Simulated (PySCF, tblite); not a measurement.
**C₇H₁₁BO₂: geometry, infrared bands and NMR shifts**

What infrared bands and NMR shifts should C₇H₁₁BO₂ (`C#C[C@H](CC=C)CB(O)O`) show?

Programs: tblite 0.8.0 and PySCF 2.14.0, with density-fitted response routines of our own. Each step states its level of theory. These are calculated values for one molecule in the gas phase, unless marked as measured. Atoms count from 0, in the outputs and in this text.

**1. The starting structure**

21 atoms, charge 0, multiplicity 1; geometry from: force field or distance geometry start.

Bonds of the start (Å): C0–C1 1.21, C1–C2 1.48, C2–C3 1.49, C3–C4 1.45, C4–C5 1.34, C2–C6 1.49, C6–B7 1.60, B7–O8 1.46, B7–O9 1.47, C0–H10 1.06, C2–H11 1.10, C3–H12 1.11, C3–H13 1.12, C4–H14 1.10, C5–H15 1.08, C5–H16 1.08, C6–H17 1.13, C6–H18 1.09, O8–H19 0.99, O9–H20 0.98.

**2. Relaxing the molecule with GFN2-xTB**

What the job is given:

```
{"job": {"kind": "relax", "xc": "GFN2-xTB", "basis": "xTB"}, "charge": 0, "multiplicity": 1}
C     -0.561200    -3.584700     0.319200
C     -0.284200    -2.406800     0.372600
C      0.071500    -0.972000     0.469900
C     -1.212600    -0.231700     0.650600
C     -1.167400     1.213300     0.782500
C     -1.829100     1.966000    -0.108000
C      0.885300    -0.624600    -0.726900
B      1.278100     0.926400    -0.661900
O      1.854200     1.475700    -1.891200
O      1.927500     1.326600     0.598700
H     -0.843300    -4.609400     0.254900
H      0.696700    -0.869700     1.369200
H     -1.856800    -0.465600    -0.228800
H     -1.776400    -0.652800     1.519700
H     -0.613000     1.744700     1.564300
H     -1.840800     3.046000    -0.073000
H     -2.380000     1.462100    -0.889300
H      1.869600    -1.163600    -0.593500
H      0.480900    -0.932200    -1.690200
H      2.405100     2.250600    -1.621100
H      2.886900     1.118600     0.581800
```

Run with:

```
OMP_NUM_THREADS=1 python probes_run.py task.json out
```

The driver reads the jobs from task.json and runs them one after another.

Standard output:

```text
step      E/eV     max force
  0    -813.32588    3.768
  1    -813.80818    2.863
  2    -813.75354    6.743
  3    -814.06301    1.214
  4    -814.10495    1.137
  5    -814.14846    0.467
  6    -814.19385    0.544
  7    -814.21940    0.556
  8    -814.28600    0.817
  9    -814.33953    0.716
 10    -814.38182    0.382
 11    -814.40533    0.369
 12    -814.43002    0.475
 13    -814.47483    0.688
 14    -814.52366    1.177
 15    -814.57396    0.730
 16    -814.61707    1.187
 17    -814.64060    0.878
 18    -814.67174    0.364
 19    -814.69459    0.548
 20    -814.71974    0.516
 21    -814.74089    0.296
 22    -814.75300    0.243
 23    -814.76260    0.269
 24    -814.77032    0.452
 25    -814.77976    0.266
 26    -814.78533    0.171
 27    -814.78979    0.137
 28    -814.79169    0.117
 29    -814.79517    0.098
 30    -814.79670    0.076
 31    -814.79757    0.087
 32    -814.79806    0.093
 33    -814.79864    0.082
 34    -814.79923    0.063
 35    -814.79991    0.061
 36    -814.80063    0.094
 37    -814.80138    0.104
 38    -814.80209    0.098
 39    -814.80284    0.070
 40    -814.80375    0.072
 41    -814.80485    0.077
 42    -814.80597    0.064
 43    -814.80695    0.077
 44    -814.80786    0.081
 45    -814.80879    0.075
 46    -814.80977    0.067
 47    -814.81075    0.073
 48    -814.81167    0.063
 49    -814.81253    0.060
 50    -814.81322    0.054
 51    -814.81372    0.049
 52    -814.81411    0.051
 53    -814.81455    0.056
 54    -814.81514    0.058
 55    -814.81582    0.059
 56    -814.81643    0.052
 57    -814.81689    0.054
 58    -814.81733    0.053
 59    -814.81785    0.061
 60    -814.81845    0.062
 61    -814.81894    0.044
 62    -814.81926    0.039
 63    -814.81952    0.040
 64    -814.81988    0.046
 65    -814.82040    0.058
 66    -814.82102    0.055
 67    -814.82159    0.049
 68    -814.82211    0.056
 69    -814.82271    0.062
 70    -814.82340    0.055
 71    -814.82414    0.064
 72    -814.82482    0.065
 73    -814.82545    0.057
 74    -814.82608    0.053
 75    -814.82669    0.063
 76    -814.82722    0.071
 77    -814.82771    0.053
 78    -814.82824    0.055
 79    -814.82889    0.085
 80    -814.82977    0.081
 81    -814.83063    0.069
 82    -814.83107    0.052
 83    -814.83147    0.053
 84    -814.83194    0.044
 85    -814.83245    0.038
 86    -814.83288    0.049
 87    -814.83322    0.040
 88    -814.83360    0.047
 89    -814.83404    0.051
 90    -814.83449    0.048
 91    -814.83479    0.054
 92    -814.83509    0.043
 93    -814.83537    0.052
 94    -814.83567    0.046
 95    -814.83595    0.039
 96    -814.83617    0.032
 97    -814.83633    0.025
 98    -814.83647    0.029
 99    -814.83658    0.037
100    -814.83668    0.033
101    -814.83676    0.027
102    -814.83685    0.025
103    -814.83694    0.025
104    -814.83701    0.028
105    -814.83705    0.024
106    -814.83707    0.059
107    -814.83710    0.015
108    -814.83713    0.028
109    -814.83719    0.046
110    -814.83725    0.033
111    -814.83731    0.019
112    -814.83737    0.027
113    -814.83747    0.051
114    -814.83760    0.056
115    -814.83775    0.039
116    -814.83788    0.036
117    -814.83801    0.038
118    -814.83816    0.054
119    -814.83832    0.045
120    -814.83841    0.022
121    -814.83846    0.014
122    -814.83849    0.021
123    -814.83853    0.020
124    -814.83859    0.020
125    -814.83866    0.026
126    -814.83873    0.030
127    -814.83879    0.033
128    -814.83884    0.021
129    -814.83889    0.012
130    -814.83893    0.027
131    -814.83897    0.031
132    -814.83899    0.022
133    -814.83901    0.009
```

The steps of the relaxation: (not every step is listed) (the energy doesn't fall at every step)

```tsv
step	energy from step 0 (eV)	largest force (eV/Å)
0	0.0000	3.7682
1	-0.4823	2.8635
2	-0.4277	6.7430
3	-0.7371	1.2139
4	-0.7791	1.1368
5	-0.8226	0.4666
6	-0.8680	0.5437
7	-0.8935	0.5561
8	-0.9601	0.8167
20	-1.3939	0.5159
32	-1.4722	0.0934
44	-1.4820	0.0808
56	-1.4905	0.0523
68	-1.4962	0.0562
80	-1.5039	0.0810
92	-1.5092	0.0426
104	-1.5111	0.0278
116	-1.5120	0.0363
128	-1.5130	0.0206
129	-1.5130	0.0122
130	-1.5131	0.0275
131	-1.5131	0.0307
132	-1.5131	0.0216
133	-1.5131	0.0093
```

Close pairs (by a distance rule), those that changed most:

```tsv
bond	before (Å)	after (Å)	change (Å)
B7–O9	1.473	1.357	-0.116
B7–O8	1.465	1.355	-0.109
C2–C6	1.488	1.539	+0.050
C2–C3	1.493	1.542	+0.048
C3–C4	1.452	1.492	+0.041
C6–H17	1.130	1.093	-0.037
C1–C2	1.481	1.451	-0.030
O8–H19	0.988	0.958	-0.030
```

The next job starts from the end point, and lists it.

**3. Infrared spectrum with GFN2-xTB**

What the job is given:

```
{"job": {"kind": "ir", "xc": "GFN2-xTB", "basis": "xTB"}, "charge": 0, "multiplicity": 1}
C     -0.520142    -3.703387     0.413362
C     -0.275315    -2.533507     0.476606
C      0.011792    -1.111702     0.516490
C     -1.311666    -0.321546     0.546087
C     -1.072572     1.134771     0.767717
C     -1.346404     2.079158    -0.114025
C      0.870444    -0.719274    -0.698472
B      1.459515     0.763805    -0.628606
O      1.445967     1.505716    -1.762727
O      2.017593     1.189115     0.533464
H     -0.723989    -4.731377     0.368179
H      0.578337    -0.892628     1.428629
H     -1.841191    -0.476708    -0.395817
H     -1.930806    -0.713258     1.359067
H     -0.634544     1.390170     1.724420
H     -1.159875     3.121971     0.084065
H     -1.775052     1.848045    -1.075172
H      1.707726    -1.419252    -0.758775
H      0.285461    -0.853327    -1.608951
H      1.825181     2.384703    -1.719593
H      2.380620     2.075455     0.543582
```

Standard output:

```text
mode    cm-1     km/mol
  1      54.2      2.73
  2      68.7      0.34
  3      79.7      0.63
  4      83.4      0.31
  5     115.8      2.12
  6     136.8      0.52
  7     195.1      0.99
  8     275.9      0.50
  9     318.8      6.11
 10     357.9      2.07
 11     386.4      9.32
 12     408.2      1.53
 13     468.4      3.14
 14     479.0      2.81
 15     504.3     13.40
 16     522.5      1.10
 17     593.1    388.44
 18     630.5      4.85
 19     654.7     19.07
 20     664.0     17.47
 21     783.9      9.19
 22     822.8     35.35
 23     886.2      8.15
 24     910.5     16.96
 25     921.7    191.81
 26     940.8     34.12
 27     964.6     35.18
 28     983.2      9.64
 29    1021.0     15.83
 30    1040.0      7.28
 31    1064.7      4.35
 32    1106.5      4.85
 33    1168.3     16.56
 34    1209.2     48.65
 35    1222.1     20.13
 36    1244.0     51.01
 37    1259.5    198.52
 38    1262.0    230.64
 39    1295.3      2.85
 40    1311.0     66.52
 41    1333.7     41.28
 42    1417.9      4.51
 43    1468.3      1.54
 44    1479.3      3.74
 45    1715.4     13.91
 46    2289.4     18.59
 47    2921.1     21.59
 48    2948.7     40.73
 49    2969.7     33.10
 50    2987.4     29.20
 51    3005.5     37.21
 52    3051.7     40.86
 53    3095.1     27.60
 54    3119.1     59.24
 55    3394.7      1.38
 56    3596.3      2.68
 57    3604.5      2.10
```

Which atoms move in the most intense modes:

```tsv
cm⁻¹	km/mol	atoms
593	388.4	H19 35 %, H20 26 %, B7 16 %, O8 11 %
922	191.8	H19 36 %, H20 34 %
1209	48.6	H11 21 %, H17 19 %, B7 13 %, H18 12 %
1244	51.0	H11 22 %, H13 18 %, B7 14 %
1260	198.5	B7 56 %
1262	230.6	B7 36 %, H11 18 %, H13 14 %, C2 12 %
1311	66.5	H11 22 %, H18 17 %, H12 17 %
3119	59.2	H16 59 %, H15 30 %
```

**4. Shielding tensors: PBE0/pcSseg-1**

Settings changed since step 3:

```diff
@@ -1,2 +1,2 @@
-{"job": {"kind": "ir", "xc": "GFN2-xTB", "basis": "xTB"}, "charge": 0, "multiplicity": 1}
+{"job": {"kind": "nmr", "xc": "PBE0", "basis": "pcSseg-1"}, "charge": 0, "multiplicity": 1}
 C     -0.520142    -3.703387     0.413362
```

Method: GIAO PBE0/pcSseg-1 NMR shielding, non-relativistic, gas phase.

Standard output:

```text
coarse grid: 17680 points
cycle   1  E = -447.8500004721  dE =  1.410e+00  |g| = 9.441e-01  |ddm| = 4.233e+00
cycle   2  E = -447.7618639889  dE =  8.814e-02  |g| = 1.201e+00  |ddm| = 1.747e+00
cycle   3  E = -448.0232040412  dE = -2.613e-01  |g| = 1.003e-01  |ddm| = 9.781e-01
cycle   4  E = -448.0251418387  dE = -1.938e-03  |g| = 2.996e-02  |ddm| = 1.077e-01
cycle   5  E = -448.0253435527  dE = -2.017e-04  |g| = 8.319e-03  |ddm| = 3.257e-02
cycle   6  E = -448.0253566342  dE = -1.308e-05  |g| = 3.632e-03  |ddm| = 9.987e-03
cycle   7  E = -448.0253593366  dE = -2.702e-06  |g| = 1.440e-03  |ddm| = 3.383e-03
final grid: 171176 points
cycle   8  E = -448.1054903620  dE = -6.862e-05  |g| = 1.074e-02  |ddm| = 5.817e-02
cycle   9  E = -448.1054772059  dE =  1.316e-05  |g| = 1.367e-02  |ddm| = 1.956e-02
cycle  10  E = -448.1055160236  dE = -3.882e-05  |g| = 1.657e-03  |ddm| = 1.042e-02
cycle  11  E = -448.1055165714  dE = -5.478e-07  |g| = 6.412e-04  |ddm| = 1.599e-03
cycle  12  E = -448.1055166635  dE = -9.213e-08  |g| = 2.135e-04  |ddm| = 6.185e-04
cycle  13  E = -448.1055166735  dE = -1.003e-08  |g| = 4.304e-05  |ddm| = 1.784e-04
cycle  14  E = -448.1055166739  dE = -3.781e-10  |g| = 1.380e-05  |ddm| = 5.388e-05
converged SCF energy = -448.1055166739

GIAO shielding tensors (ppm)
atom      isotropic    diamagn.    paramagn.     s11        s22        s33       span
  0 C      112.947     259.022    -146.075     42.947     49.699    246.195    203.249
  1 C       91.255     257.514    -166.259    -19.723     -6.409    299.896    319.619
  2 C      159.173     247.889     -88.715    151.522    157.563    168.435     16.913
  3 C      138.213     247.689    -109.476    120.508    138.655    155.476     34.968
  4 C       38.555     257.950    -219.394    -81.736     37.790    159.611    241.347
  5 C       61.061     254.998    -193.937    -53.452     78.301    158.335    211.787
  6 C      160.870     252.282     -91.412    149.508    154.359    178.743     29.235
  7 B       72.301     194.019    -121.718     53.438     68.623     94.842     41.405
  8 O      206.234     384.298    -178.063    121.661    241.017    256.024    134.363
  9 O      208.613     387.745    -179.132    122.135    238.935    264.769    142.634
 10 H       30.245      34.635      -4.390     24.997     25.151     40.587     15.590
 11 H       29.126      30.318      -1.192     24.776     29.255     33.348      8.573
 12 H       29.771      32.074      -2.303     26.825     29.361     33.127      6.302
 13 H       28.927      30.061      -1.133     24.590     28.265     33.927      9.336
 14 H       25.631      32.316      -6.684     22.464     26.375     28.054      5.590
 15 H       26.597      30.077      -3.480     22.813     26.391     30.587      7.775
 16 H       26.213      31.951      -5.738     21.897     26.372     30.371      8.474
 17 H       30.491      30.252       0.239     26.285     29.357     35.831      9.545
 18 H       30.904      32.477      -1.573     27.764     30.118     34.831      7.067
 19 H       28.718      30.322      -1.604     23.432     23.764     38.958     15.526
 20 H       28.754      31.072      -2.319     23.458     23.859     38.944     15.486
```

It took 83 s on 1 thread of Intel Xeon Platinum 8259CL at 2.50GHz, shared host; peak memory 1.1 GiB.

The references, computed at this level on geometries of the same kind, shield at (ppm): 1H TMS 31.72, 13C TMS 186.9, 17O H2O 336.1, 11B BF3·OEt2 100.1. Their shielding less the atom's gives the shift. The references are single molecules in the gas phase, so shifts against H2O, NH3 or PH3 are not on the usual liquid scales. Atoms listed in one row are averaged.

```tsv
atoms	environment	σ (ppm)	δ (ppm)	δ scaled to CDCl3
C4	alkene CH	38.6	148.4	142.9
C5	terminal =CH2 carbon	61.1	125.9	120.9
C1	alkyne carbon	91.3	95.7	91.5
C0	terminal alkyne carbon	112.9	74.0	70.3
C3	allylic sp3 CH2	138.2	48.7	45.6
C2	propargylic sp3 CH	159.2	27.8	25.2
C6	sp3 CH2 bonded to B	160.9	26.1	23.5
H14	hydrogen on an alkene CH	25.63	6.09	5.84
H16	hydrogen on a terminal =CH2 carbon	26.21	5.50	5.29
H15	hydrogen on a terminal =CH2 carbon	26.60	5.12	4.93
H19, H20	hydrogen on an oxygen bonded to B	28.74	2.98	–
H13	hydrogen on an allylic sp3 CH2	28.93	2.79	2.74
H11	hydrogen on a propargylic sp3 CH	29.13	2.59	2.55
H12	hydrogen on an allylic sp3 CH2	29.77	1.95	1.94
H10	hydrogen on a terminal alkyne carbon	30.25	1.47	1.49
H17	hydrogen on an sp3 CH2 bonded to B	30.49	1.23	1.26
H18	hydrogen on an sp3 CH2 bonded to B	30.90	0.81	0.87
B7	boron bonded to C, 2 O	72.3	27.8	–
O8, O9	oxygen bonded to B, H	207.4	128.7	–
```

The scaled column applies a straight-line fit of computed shieldings to shifts measured in CDCl3 (root-mean-square error 0.16 ppm for H, 1.9 ppm for C).

Charges from the same density, by scheme (e):

```tsv
atoms	Mulliken	IAO	Hirshfeld	ESP fit
C0	-0.44	-0.27	-0.13	-0.32
C1	0.34	-0.02	-0.03	-0.34
C2	-0.32	-0.11	-0.01	0.62
C3	-0.09	-0.25	-0.06	-0.39
C4	-0.27	-0.12	-0.03	-0.03
C5	-0.13	-0.32	-0.10	-0.49
C6	-0.36	-0.41	-0.14	-0.48
B7	0.58	0.50	0.24	0.66
O8, O9	-0.41	-0.55	-0.25	-0.71
```

Mayer bond orders: C0–C1 2.49, C1–C2 1.07, C2–C3 1.00, C3–C4 1.04, C4–C5 1.96, C2–C6 1.01, C6–B7 0.92, B7–O8 1.24, B7–O9 1.21.

**5. Results**

| quantity | value |
| --- | --- |
| strongest single infrared mode (GFN2-xTB) | 593 cm⁻¹, 388 km/mol |
| zero-point energy (GFN2-xTB) | 104.1 kcal/mol |
| 13C shifts against TMS (PBE0/pcSseg-1) | 148.4, 125.9, 95.7, 74.0, 48.7, 27.8, 26.1 ppm |
| 1H shifts against TMS (PBE0/pcSseg-1) | 6.09, 5.50, 5.12, 2.98, 2.79, 2.59, 1.95, 1.47, 1.23, 0.81 ppm |
| 11B shifts against BF3·OEt2 (PBE0/pcSseg-1) | 27.8 ppm |
| 17O shifts against H2O (PBE0/pcSseg-1) | 128.7 ppm |

In words: Relaxing lowered the energy by 1.513 eV in 133 steps; the bonded pair that moved most is B7–O9, from 1.473 to 1.357 Å. No mode is imaginary among the 57: a minimum at this level. The strongest single mode, at 593 cm⁻¹, is carried by H19, H20, B7, O8. GFN2-xTB is a fitted tight-binding method: band positions and strengths are rough. Its intensities can rank the bands wrongly. The most deshielded carbon is C4 (alkene CH), at 148.4 ppm: as expected for a trigonal carbon in a double bond. H14 (hydrogen on an alkene CH) lies farthest downfield among hydrogen, at 6.09 ppm; attached to an sp2 carbon and in the plane of the double bond. At PBE0/pcSseg-1: Shielding is most anisotropic at C1 (span 320 ppm, paramagnetic term -166 ppm).
